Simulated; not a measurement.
# Rb3Ba: the cost of one run

Method: DFT PBEsol, scalar-relativistic, plane waves, PAW.

## (1) Starting point

It takes space group Fm-3m (No. 225, cubic). The conventional cell has a = 11.029 Å, b = 11.029 Å, c = 11.029 Å, α = 90.00°, β = 90.00°, γ = 90.00°.

Structure file:

```xyz
4
Lattice="0.0000 5.5144 5.5144 5.5144 0.0000 5.5144 5.5144 5.5144 0.0000" Properties=species:S:1:pos:R:3 pbc="T T T"
Rb    2.7572    2.7572    2.7572
Rb    8.2716    8.2716    8.2716
Rb    5.5144    5.5144    5.5144
Ba    0.0000    0.0000    0.0000
```

The structure comes from the Materials Project (structure only).

## (2) A change within the space group

What differs from the listed cell: strain xx, yy, zz, yz, xz, xy = -0.1, -0.1, -0.1, +0.0, +0.0, +0.0 %.

input.yaml

```yaml
crystal:
  lattice:
    - [0.0, 5.5111764863, 5.5111764863]
    - [5.5111764863, 0.0, 5.5111764863]
    - [5.5111764863, 5.5111764863, 0.0]
  atoms:
    - { symbol: Rb, position: [0.25, 0.25, 0.25] }
    - { symbol: Rb, position: [0.75, 0.75, 0.75] }
    - { symbol: Rb, position: [0.5, 0.5, 0.5] }
    - { symbol: Ba, position: [0.0, 0.0, 0.0] }
basis:
  ecutwfc: 420
kpoints:
  mp_grid: { grid: [8, 8, 8] }
hamiltonian:
  xc: pbesol
scf:
  occupations: { method: gaussian, width: 0.1 }
output:
  forces: true
  stress: true
  eigenvalues: true
  write_density: true
  write_potential: true
  elf: true
  volumetric_format: npy
```

Command:

```bash
> dft run input.yaml --threads 1 --pin off --max-ram 1331MiB --backend cpu --events-out ev --progress --plain --runs-dir out
```

What time and memory should one allow on 1 thread of an x86-64 CPU, shared host?

About 37 s, with a peak of 0.59 GiB.
